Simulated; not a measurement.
# An O vacancy in anatase TiO2, 107 atoms, charge +2, part 2 of 2

PAW. Earlier steps stand in the parts before.

### Step 4. The band

File in.yaml:

```yaml
crystal:
  lattice:
    - [11.311282, 0.000005, -0.000027]
    - [0.000005, 11.311282, -0.000027]
    - [-0.000023, -0.000023, 9.548388]
  atoms:
    - { symbol: Ti, position: [0.000041, 0.999951, 0.999275] }
    - { symbol: Ti, position: [0.000236, 0.330196, 0.998547] }
    - { symbol: Ti, position: [0.000206, 0.669708, 0.998531] }
    - { symbol: Ti, position: [0.333656, 0.999943, 0.995991] }
    # ... 9 atom lines left out here ...
    - { symbol: Ti, position: [0.323884, 0.499992, 0.227344] }
    # ... 14 atom lines left out here ...
    - { symbol: Ti, position: [0.143879, 0.499928, 0.512496] }
    # ... 2 atom lines left out here ...
    - { symbol: Ti, position: [0.519848, 0.499960, 0.508645] }
    # ... 40 atom lines left out here ...
    - { symbol: O, position: [0.175183, 0.499960, 0.312678] }
    # ... 2 atom lines left out here ...
    - { symbol: O, position: [0.457057, 0.499939, 0.333086] }
    # ... 14 atom lines left out here ...
    - { symbol: O, position: [0.177295, 0.337002, 0.541395] }
    - { symbol: O, position: [0.177208, 0.662898, 0.541364] }
    # ... 1 atom line left out here ...
    - { symbol: O, position: [0.495799, 0.334990, 0.543749] }
    - { symbol: O, position: [0.495742, 0.664913, 0.543791] }
    # ... 12 atom lines left out here ...
  symmetry: { detect: false }
kpoints:
  mp_grid: { grid: [1, 1, 1], shift: [0.25, 0.25, 0.25] }
hamiltonian:
  xc: pbesol
total_charge: 2
scf:
  occupations: { method: fermi_dirac, width: 0.01 }
neb:
  images: 5
  f_tol: 0.06
  max_iterations: 90
  relax_end_points: true
  final_atoms:
    - { symbol: Ti, position: [0.000041, 0.999951, 0.999275] }
    - { symbol: Ti, position: [0.000236, 0.330196, 0.998547] }
    - { symbol: Ti, position: [0.000206, 0.669708, 0.998531] }
    - { symbol: Ti, position: [0.333656, 0.999943, 0.995991] }
    # ... 9 atom lines left out here ...
    - { symbol: Ti, position: [0.323884, 0.499992, 0.227344] }
    # ... 14 atom lines left out here ...
    - { symbol: Ti, position: [0.143879, 0.499928, 0.512496] }
    # ... 2 atom lines left out here ...
    - { symbol: Ti, position: [0.519848, 0.499960, 0.508645] }
    # ... 40 atom lines left out here ...
    - { symbol: O, position: [0.175183, 0.499960, 0.312678] }
    # ... 2 atom lines left out here ...
    - { symbol: O, position: [0.333330, 0.500000, 0.457570] }
    # ... 14 atom lines left out here ...
    - { symbol: O, position: [0.177295, 0.337002, 0.541395] }
    - { symbol: O, position: [0.177208, 0.662898, 0.541364] }
    # ... 1 atom line left out here ...
    - { symbol: O, position: [0.495799, 0.334990, 0.543749] }
    - { symbol: O, position: [0.495742, 0.664913, 0.543791] }
    # ... 12 atom lines left out here ...
```

Started as:

```console
$ dft run in.yaml --threads 8 --pin off --max-ram 118750MiB --runs-dir r --events-out ev --progress --plain --backend cuda --devices 0,
```

The log of the run:

```text
Pseudopotentials: kind: paw
Functional definition: PBEsol
  exchange = pbesol_x
  correlation = pbesol_c
parallel-image band execution: 3 concurrent image workers
NEB image 0
Crystal: 107 atoms, lattice volume = 1221.669 Å³
Basis set: ecut = 420 eV, 23803 PW (Γ), exchange–correlation on 160×160×128 points (8 copies of the dense FFT grid, shifted against one another)
Bands: 535, of which v1, the nominal top of the filled ones, is band 428 counted from 1 (427 counted from 0)
Symmetry: 1 space group operations
k-points: 1
Non-local potential: Ti, projectors of the file, l = 0: 3, l = 1: 2, l = 2: 3, l = 3: 1
Non-local potential: O, projectors of the file, l = 0: 2, l = 1: 2, l = 2: 1
PAW form: soft (Blöchl's): semilocal exchange-correlation on the pseudo side does not see the compensation charge
PAW frozen core: Ti, regenerated for the run's functional, and the local potential with it (the file was generated under x = pbe(κ = 0.804, μ = 0.2195149727645171), c = pbe(β = 0.06672455060314922))
PAW frozen core: O, regenerated for the run's functional, and the local potential with it (the file was generated under x = pbe(κ = 0.804, μ = 0.2195149727645171), c = pbe(β = 0.06672455060314922))
PAW one-centre angular grid: Ti, 590 points (default); XC on 64 Gauss nodes
PAW one-centre angular grid: O, 110 points (default); XC on 64 Gauss nodes
Initial density: superposition of atomic densities (neutral atoms scaled as one to the charged cell's electrons: chi_scale 0, normalization atom), corrected by the library's trained network
Initial wavefunctions: pseudopotential atomic-orbital guess
Functional: x = pbesol(κ = 0.804, μ = 0.12345679012345678), c = pbesol(β = 0.046)
SCF iter   1: F=—  HF=-129052.167614 eV  |F-HF|=—  |Δ(HF+E_count)|=         —  Δρ=1.53e-2  dr2=2.57e0  ethr=1.77e-3  ⟨swp⟩=5.0  Hψ=1941  notcnv=0  defer=74
preconditioner: auto → Resta (q_TF=auto, 2.571 Å⁻¹)  ε∞=8.0  [insulator: Δε(μ)=2.417 eV  Ē_g=9.571 eV  σ=0.010 eV  W_gap=1.00  n_scr=346 (ndim 8)  ℏωp=25.3 eV  f_vac=0.105  D(μ)=0.00/eV (n_scr^D=0)  ε∞_Penn≈8.0]
SCF iter   2: F=—  HF=-129051.793932 eV  |F-HF|=—  |Δ(HF+E_count)|=   3.74e-1  Δρ=7.43e-3  dr2=5.62e-1  ethr=3.00e-4  ⟨swp⟩=2.0  Hψ=893  notcnv=0  defer=101
SCF iter   3: F=—  HF=-129051.703310 eV  |F-HF|=—  |Δ(HF+E_count)|=   9.06e-2  Δρ=1.96e-3  dr2=3.01e-2  ethr=6.57e-5  ⟨swp⟩=2.0  Hψ=653  notcnv=0  defer=101
SCF iter   4: F=—  HF=-129051.711878 eV  |F-HF|=—  |Δ(HF+E_count)|=   8.57e-3  Δρ=4.06e-4  dr2=2.51e-3  ethr=3.51e-6  ⟨swp⟩=5.0  Hψ=839  notcnv=0  defer=101
SCF iter   5: F=—  HF=-129051.704014 eV  |F-HF|=—  |Δ(HF+E_count)|=   7.86e-3  Δρ=3.38e-4  dr2=1.44e-3  ethr=2.94e-7  ⟨swp⟩=2.0  Hψ=866  notcnv=0  defer=101
SCF iter   6: F=—  HF=-129051.703872 eV  |F-HF|=—  |Δ(HF+E_count)|=   1.42e-4  Δρ=1.03e-4  dr2=1.72e-4  ethr=1.68e-7  ⟨swp⟩=2.0  Hψ=866  notcnv=0  defer=101
SCF iter   7: F=—  HF=-129051.703935 eV  |F-HF|=—  |Δ(HF+E_count)|=   6.32e-5  Δρ=6.13e-5  dr2=6.02e-5  ethr=2.02e-8  ⟨swp⟩=2.0  Hψ=860  notcnv=0  defer=101
SCF iter   8: F=—  HF=-129051.711743 eV  |F-HF|=—  |Δ(HF+E_count)|=   7.81e-3  Δρ=2.79e-5  dr2=1.03e-5  ethr=7.04e-9  ⟨swp⟩=2.0  Hψ=963  notcnv=0  defer=101
SCF iter   9: F=—  HF=-129051.711744 eV  |F-HF|=—  |Δ(HF+E_count)|=   1.21e-6  Δρ=1.28e-5  dr2=2.48e-6  ethr=1.20e-9  ⟨swp⟩=2.0  Hψ=706  notcnv=0  defer=101
SCF iter  10: F=—  HF=-129051.711746 eV  |F-HF|=—  |Δ(HF+E_count)|=   1.41e-6  Δρ=7.97e-6  dr2=1.03e-6  ethr=2.89e-10  ⟨swp⟩=2.0  Hψ=721  notcnv=0  defer=101
SCF iter  11: F=—  HF=-129051.711746 eV  |F-HF|=—  |Δ(HF+E_count)|=   3.89e-7  Δρ=7.71e-6  dr2=7.31e-7  ethr=1.20e-10  ⟨swp⟩=2.0  Hψ=716  notcnv=0  defer=101
SCF iter  12: F=-129051.711746 eV  HF=-129051.711746 eV  |F-HF|=3.04e-8  |Δ(HF+E_count)|=   6.02e-8  Δρ=2.52e-6  dr2=9.62e-8  ethr=1.17e-11  ⟨swp⟩=3.0  Hψ=1622  notcnv=0
SCF 1 converged in 12 iterations: F = -129051.711746 eV  dr2 = 9.62e-8
NSCF: frozen V_eff on 1 k-points
NEB image 6
[... 7 lines left out ...]
NSCF: frozen V_eff on 1 k-points
[... 39 lines left out ...]
Free energy (F): -129051.688047 eV
Harris-Foulkes:  -129051.688047 eV  (|F-HF|=8.15e-9)
Internal energy: -129051.688047 eV  (E = F + TS)
E sigma→0 (E₀):  -129051.688047 eV
Fermi energy:    8.369108 eV
--- Per-component energies (eV) ---
  E_band       = -8278.911373
  E_kinetic    = 22217.216030
  E_local      = -64779.918955  (includes V_loc(G=0)·N_el)
  E_nonlocal   = 3555.078987
  E_hartree    = 25143.982647
  E_xc         = -8675.963294
  E_vxc        = -11041.676530  (∫ρ·V_xc dr)
  E_paw        = -47528.735340  (= ΣΔE_a)
  E_vpaw       = -8517.753327  (= ΣTr[D̂ρ^β])
  E_aug_tail   = 0.177135  (compensation charges beyond the density's cutoff)
  E_ewald      = -58991.048534
  E_core_change = 7.523277  (= ΣΔE_core)
  E_smearing   = -0.000000  (= −TS)
  E_closure    = 0.000000  (closes the sum)
  E_deformation_potential = 34.591050  (in the stress; not in F)
  Σ components = -129051.688047   (vs F -129051.688047, Δ=0.00e0)
--- Forces (eV/Å), atoms counted from 1 ---
  atom   1  Ti    -0.00160566    -0.00014315     0.00214811
  atom   2  Ti    -0.01188307    -0.00237415    -0.00008767
[... 11 atoms left out ...]
  atom  14  Ti     0.01659804    -0.00007273     0.01825662
[... 2 atoms left out ...]
  atom  17  Ti    -0.00908658     0.00015087     0.01114753
[... 11 atoms left out ...]
  atom  29  Ti     0.00928771    -0.00009076    -0.01161508
[... 2 atoms left out ...]
  atom  32  Ti    -0.01613796    -0.00003361    -0.01851136
[... 14 atoms left out ...]
  atom  47  O     -0.02447518    -0.00001006    -0.00524906
[... 18 atoms left out ...]
  atom  66  O      0.01228057    -0.00003759     0.00514471
[... 6 atoms left out ...]
  atom  73  O      0.00678863     0.00000845    -0.00301007
[... 2 atoms left out ...]
  atom  76  O     -0.00057261     0.00002041     0.00059730
[... 2 atoms left out ...]
  atom  79  O      0.02472115    -0.00000013     0.00589275
[... 4 atoms left out ...]
  atom  84  O     -0.01222044     0.00005868    -0.00516838
[... 6 atoms left out ...]
  atom  91  O     -0.00098490     0.00058664    -0.00128496
  atom  92  O     -0.00097340    -0.00048463    -0.00129982
[... 1 atom left out ...]
  atom  94  O      0.00042308     0.00206480    -0.00497019
  atom  95  O      0.00043317    -0.00227689    -0.00501735
[... 12 atoms left out ...]
  max |Σ_I F_I| component: 6.98e-6 eV/Å
--- Band table (eV) ---
[... 1 line left out ...]
--- NEB band (7 images, 5 band iterations, 599 SCF iterations, 67 more in tests of the images' electronic states and relaxations of end points) ---
  forward barrier  = 0.023699 eV
  backward barrier = 0.023720 eV
  lagrangian_above_aufbau_ev (what the smearing adds, to first order; not taken off the barriers): saddle image -0.000000 eV, end points -0.000000 and -0.000000 eV
  climbing image's point = a first-order saddle point (lowest curvatures found: -0.25 and 0.85 eV/Å²)
  energies are F+E_penalty+E_count in eV, relative to image 0
  image     s (Å)  Δ vs image 0  max|band force component| (eV/Å)
      0    0.0000      0.000000                                 —
      1    0.2249      0.007076                          3.171e-2
      2    0.4497      0.020446                          4.250e-2
  *   3    0.6838      0.023699                          2.472e-2
      4    0.9194      0.020087                          4.576e-2
      5    1.1446      0.006715                          3.465e-2
      6    1.3698     -0.000021                                 —
  saddle-point geometry (image 3):
  cell:  # Å, volume = 1221.6695 Å³
    - [11.311282, 5.0e-6, -2.7e-5]
    - [5.0e-6, 11.311282, -2.7e-5]
    - [-2.3e-5, -2.3e-5, 9.548388]
  atoms:
    - { symbol: Ti, position: [0.0001242672761051546, 0.9999526505799905, 0.9991335263651266] }
    - { symbol: Ti, position: [0.00014586177820902476, 0.3295274234074022, 0.9978633943359335] }
[... 11 atoms left out ...]
    - { symbol: Ti, position: [0.31511417882068665, 0.49996206944446275, 0.23151368593669602] }
[... 14 atoms left out ...]
    - { symbol: Ti, position: [0.14251277565026743, 0.4999343721518223, 0.513811216762197] }
[... 2 atoms left out ...]
    - { symbol: Ti, position: [0.5183662375285343, 0.49994795760109917, 0.5177860412597266] }
[... 40 atoms left out ...]
    - { symbol: O, position: [0.16752711511707677, 0.4999430087574482, 0.3094924827647262] }
[... 2 atoms left out ...]
    - { symbol: O, position: [0.4165570620250408, 0.4999532008797699, 0.37483260005878793] }
[... 14 atoms left out ...]
    - { symbol: O, position: [0.17594813789745836, 0.3370235155961855, 0.5412316087764135] }
    - { symbol: O, position: [0.17586842237120082, 0.6628825282191039, 0.5411966416783257] }
[... 1 atom left out ...]
    - { symbol: O, position: [0.5052345568142766, 0.33252586570389603, 0.5476337880957712] }
    - { symbol: O, position: [0.5052322950230617, 0.6673911473325802, 0.5476762649959489] }
[... 12 atoms left out; the next input holds them all, rounded ...]
```

Run time: 65 s. Hardware: 1 × NVIDIA GB300 Max-Q with 8 threads of Arm Neoverse-V2, shared host; peak host memory 3.1 GiB.

Images of the final band:

| image | path (Å) | energy (eV) | O76: x | y | z (Å) |
| --- | --- | --- | --- | --- | --- |
| 0 | 0.00 | 0.000 | 5.170 | 5.655 | 3.180 |
| 1 | 0.22 | 0.007 | 5.020 | 5.655 | 3.306 |
| 2 | 0.45 | 0.020 | 4.867 | 5.655 | 3.441 |
| 3 | 0.68 | 0.024 | 4.712 | 5.655 | 3.579 |
| 4 | 0.92 | 0.020 | 4.556 | 5.655 | 3.718 |
| 5 | 1.14 | 0.007 | 4.402 | 5.655 | 3.853 |
| 6 | 1.37 | 0.000 | 4.252 | 5.655 | 3.979 |

At the highest image the nearest atoms to O76 are Ti14 at 1.79 Å, Ti32 at 1.79 Å, O94 at 2.70 Å, O95 at 2.70 Å, O42 at 2.71 Å.

The barrier read from these images is 0.02 eV, at the single k point (¼, ¼, ¼) in a cell of 107 atoms.

### Step 5. Single point with HSE06

File in.yaml:

```yaml
crystal:
  lattice:
    - [11.311282, 0.000005, -0.000027]
    - [0.000005, 11.311282, -0.000027]
    - [-0.000023, -0.000023, 9.548388]
  atoms:
    - { symbol: Ti, position: [0.000124, 0.999953, 0.999134] }
    - { symbol: Ti, position: [0.000146, 0.329527, 0.997863] }
    - { symbol: Ti, position: [0.000115, 0.670387, 0.997842] }
    - { symbol: Ti, position: [0.333153, 0.999941, 0.997657] }
    - { symbol: Ti, position: [0.333458, 0.329242, 0.997103] }
    - { symbol: Ti, position: [0.333459, 0.670609, 0.997049] }
    - { symbol: Ti, position: [0.667393, 0.999953, 0.000107] }
    - { symbol: Ti, position: [0.665878, 0.330697, 0.998437] }
    - { symbol: Ti, position: [0.665843, 0.669217, 0.998449] }
    - { symbol: Ti, position: [0.000380, 0.166011, 0.250978] }
    - { symbol: Ti, position: [0.005804, 0.499987, 0.238963] }
    - { symbol: Ti, position: [0.000447, 0.833947, 0.250972] }
    - { symbol: Ti, position: [0.333527, 0.165722, 0.249016] }
    - { symbol: Ti, position: [0.315114, 0.499962, 0.231514] }
    - { symbol: Ti, position: [0.333580, 0.834152, 0.248987] }
    - { symbol: Ti, position: [0.665536, 0.166395, 0.250858] }
    - { symbol: Ti, position: [0.691013, 0.499972, 0.235406] }
    - { symbol: Ti, position: [0.665599, 0.833565, 0.250856] }
    - { symbol: Ti, position: [0.166134, 0.999953, 0.749119] }
    - { symbol: Ti, position: [0.167681, 0.330687, 0.750771] }
    - { symbol: Ti, position: [0.167647, 0.669210, 0.750783] }
    - { symbol: Ti, position: [0.500365, 0.999966, 0.751590] }
    - { symbol: Ti, position: [0.500064, 0.329273, 0.752182] }
    - { symbol: Ti, position: [0.500066, 0.670690, 0.752128] }
    - { symbol: Ti, position: [0.833404, 0.999954, 0.750094] }
    - { symbol: Ti, position: [0.833406, 0.329517, 0.751373] }
    - { symbol: Ti, position: [0.833375, 0.670381, 0.751352] }
    - { symbol: Ti, position: [0.167937, 0.166342, 0.498363] }
    - { symbol: Ti, position: [0.142513, 0.499934, 0.513811] }
    - { symbol: Ti, position: [0.168000, 0.833510, 0.498361] }
    - { symbol: Ti, position: [0.499959, 0.165751, 0.500235] }
    - { symbol: Ti, position: [0.518366, 0.499948, 0.517786] }
    - { symbol: Ti, position: [0.500011, 0.834196, 0.500207] }
    - { symbol: Ti, position: [0.833088, 0.165959, 0.498246] }
    - { symbol: Ti, position: [0.827690, 0.499924, 0.510249] }
    - { symbol: Ti, position: [0.833152, 0.833904, 0.498240] }
    - { symbol: O, position: [0.998652, 0.999960, 0.208619] }
    - { symbol: O, position: [0.005677, 0.333730, 0.206727] }
    - { symbol: O, position: [0.005728, 0.666189, 0.206740] }
    - { symbol: O, position: [0.333452, 0.999956, 0.206826] }
    - { symbol: O, position: [0.328354, 0.332536, 0.201567] }
    - { symbol: O, position: [0.328355, 0.667365, 0.201610] }
    - { symbol: O, position: [0.665832, 0.999953, 0.208963] }
    - { symbol: O, position: [0.657645, 0.337028, 0.208023] }
    - { symbol: O, position: [0.657565, 0.662884, 0.207988] }
    - { symbol: O, position: [0.000394, 0.170899, 0.457661] }
    - { symbol: O, position: [0.991745, 0.499945, 0.464348] }
    - { symbol: O, position: [0.000423, 0.829089, 0.457682] }
    - { symbol: O, position: [0.334003, 0.167916, 0.457084] }
    - { symbol: O, position: [0.334026, 0.832009, 0.457082] }
    - { symbol: O, position: [0.666443, 0.164904, 0.457025] }
    - { symbol: O, position: [0.665936, 0.499968, 0.439683] }
    - { symbol: O, position: [0.666456, 0.835034, 0.457009] }
    - { symbol: O, position: [0.999525, 0.166193, 0.042488] }
    - { symbol: O, position: [0.004663, 0.499964, 0.041752] }
    - { symbol: O, position: [0.999527, 0.833734, 0.042490] }
    - { symbol: O, position: [0.334708, 0.165249, 0.040255] }
    - { symbol: O, position: [0.333335, 0.499980, 0.033627] }
    - { symbol: O, position: [0.334702, 0.834652, 0.040284] }
    - { symbol: O, position: [0.669355, 0.166818, 0.043957] }
    - { symbol: O, position: [0.673302, 0.499962, 0.036498] }
    - { symbol: O, position: [0.669421, 0.833114, 0.043953] }
    - { symbol: O, position: [0.999935, 0.999890, 0.792235] }
    - { symbol: O, position: [0.999311, 0.332806, 0.790809] }
    - { symbol: O, position: [0.999305, 0.667064, 0.790823] }
    - { symbol: O, position: [0.332515, 0.999931, 0.791573] }
    - { symbol: O, position: [0.333289, 0.331956, 0.790202] }
    - { symbol: O, position: [0.333289, 0.667878, 0.790188] }
    - { symbol: O, position: [0.667251, 0.999908, 0.792663] }
    - { symbol: O, position: [0.666934, 0.330483, 0.793455] }
    - { symbol: O, position: [0.666928, 0.669342, 0.793429] }
    - { symbol: O, position: [0.167078, 0.164892, 0.292211] }
    - { symbol: O, position: [0.167527, 0.499943, 0.309492] }
    - { symbol: O, position: [0.167091, 0.834986, 0.292194] }
    - { symbol: O, position: [0.499506, 0.167891, 0.292151] }
    - { symbol: O, position: [0.416557, 0.499953, 0.374833] }
    - { symbol: O, position: [0.499530, 0.832004, 0.292149] }
    - { symbol: O, position: [0.833106, 0.170818, 0.291533] }
    - { symbol: O, position: [0.841766, 0.499962, 0.284885] }
    - { symbol: O, position: [0.833135, 0.829014, 0.291554] }
    - { symbol: O, position: [0.166273, 0.999998, 0.956564] }
    - { symbol: O, position: [0.166597, 0.330572, 0.955797] }
    - { symbol: O, position: [0.166592, 0.669413, 0.955771] }
    - { symbol: O, position: [0.501006, 0.999975, 0.957668] }
    - { symbol: O, position: [0.500236, 0.332011, 0.959039] }
    - { symbol: O, position: [0.500236, 0.667967, 0.959025] }
    - { symbol: O, position: [0.833593, 0.000015, 0.956985] }
    - { symbol: O, position: [0.834219, 0.332843, 0.958395] }
    - { symbol: O, position: [0.834214, 0.667099, 0.958409] }
    - { symbol: O, position: [0.167695, 0.999956, 0.540258] }
    - { symbol: O, position: [0.175948, 0.337024, 0.541232] }
    - { symbol: O, position: [0.175868, 0.662883, 0.541197] }
    - { symbol: O, position: [0.500082, 0.999953, 0.542411] }
    - { symbol: O, position: [0.505235, 0.332526, 0.547634] }
    - { symbol: O, position: [0.505232, 0.667391, 0.547676] }
    - { symbol: O, position: [0.834887, 0.999949, 0.540601] }
    - { symbol: O, position: [0.827776, 0.333720, 0.542474] }
    - { symbol: O, position: [0.827830, 0.666180, 0.542487] }
    - { symbol: O, position: [0.164113, 0.166793, 0.705273] }
    - { symbol: O, position: [0.160211, 0.499944, 0.712712] }
    - { symbol: O, position: [0.164179, 0.833087, 0.705269] }
    - { symbol: O, position: [0.498804, 0.165246, 0.708958] }
    - { symbol: O, position: [0.500196, 0.499926, 0.715625] }
    - { symbol: O, position: [0.498797, 0.834666, 0.708986] }
    - { symbol: O, position: [0.834000, 0.166172, 0.706730] }
    - { symbol: O, position: [0.828842, 0.499942, 0.707457] }
    - { symbol: O, position: [0.834000, 0.833712, 0.706732] }
  symmetry: { detect: false }
kpoints:
  mp_grid: { grid: [1, 1, 1], shift: [0.25, 0.25, 0.25] }
hamiltonian:
  xc: hse06
total_charge: 2
scf:
  occupations: { method: fermi_dirac, width: 0.01 }
output:
  forces: true
  eigenvalues: true
  populations: true
  charged_corrections: { epsilon: 40 }
  eigenstates: { kpoints: [[0.25, 0.25, 0.25]], e_range: [-6.0, 6.0], localisation: true }
```

Started as:

```console
$ dft run in.yaml --threads 8 --pin off --max-ram 118750MiB --runs-dir r --events-out ev --progress --plain --backend cuda --devices 0,
```

The log of this run was not kept. Its report gave:

| item | value |
| --- | --- |
| plane waves | 23803 |
| k points | 1 |
| bands | 535 |
| electrons | 856 |
| SCF iterations | 26 |
| outer exchange loops | 3 |
| free energy (eV) | -130418.7022 |
| E at zero smearing (eV) | -130418.7022 |
| Fermi energy (eV) | 8.278 |
| largest force (eV/Å) | 0.239 on atom 103 |
| monopole term (eV) | 0.189 |

Run time: 66 s. Hardware: 1 × NVIDIA GB300 Max-Q with 8 threads of Arm Neoverse-V2, shared host; peak host memory 5.2 GiB.

Spacing of the frontier levels at the single k point (¼, ¼, ¼): 4.15 eV (6.203 to 10.352 eV).

The states next to the gap (eigenstates.tsv), from the top filled level:

| level (eV) | spin | filling | atoms sharing it | main element | its share | largest atom |
| --- | --- | --- | --- | --- | --- | --- |
| -0.18 | both | 2.00 | 50.7 | O | 0.95 | – |
| -0.15 | both | 2.00 | 35.5 | O | 0.96 | – |
| -0.14 | both | 2.00 | 38.5 | O | 0.96 | – |
| -0.12 | both | 2.00 | 42.0 | O | 0.95 | – |
| -0.04 | both | 2.00 | 59.1 | O | 0.95 | – |
| 0.00 | both | 2.00 | 66.7 | O | 0.95 | – |
| 4.15 | both | 0.00 | 52.5 | Ti | 0.79 | – |
| 4.28 | both | 0.00 | 48.8 | Ti | 0.81 | – |

### Step 6. Outcome

This closing draws on all 2 parts.

| level | time | top filled to lowest empty (eV) |
| --- | --- | --- |
| PBEsol, relaxation | 12 s (GPU) | 2.60 |
| HSE06 | 65 s (GPU) | 4.14 |
| HSE06, at the band's top | 66 s (GPU) | 4.15 |

| quantity | value |
| --- | --- |
| relaxation | 7 recorded steps, 4.14 eV gained |
| largest shift | 0.60 Å (O76) |
| barrier forwards, backwards | 0.02, 0.02 eV |
| jump | O by 1.22 Å |
| band iterations | 5 |
| top less start by HSE06 | -0.01 eV |

**What this shows.** Relaxation gains 4.14 eV, with shifts up to 0.60 Å (O76). The PBEsol barrier is 0.02 eV forwards and 0.02 eV back, about 1 times kT at 300 K, without charge corrections. The cell's size and k points aren't converged for it. The top is a first-order saddle. On the same two geometries HSE06 gives -0.01 eV. At the same k points, PBEsol gives a spacing 1.54 eV smaller than the 4.14 eV of HSE06. In a defect cell this spacing can involve defect levels, so it need not be the gap.
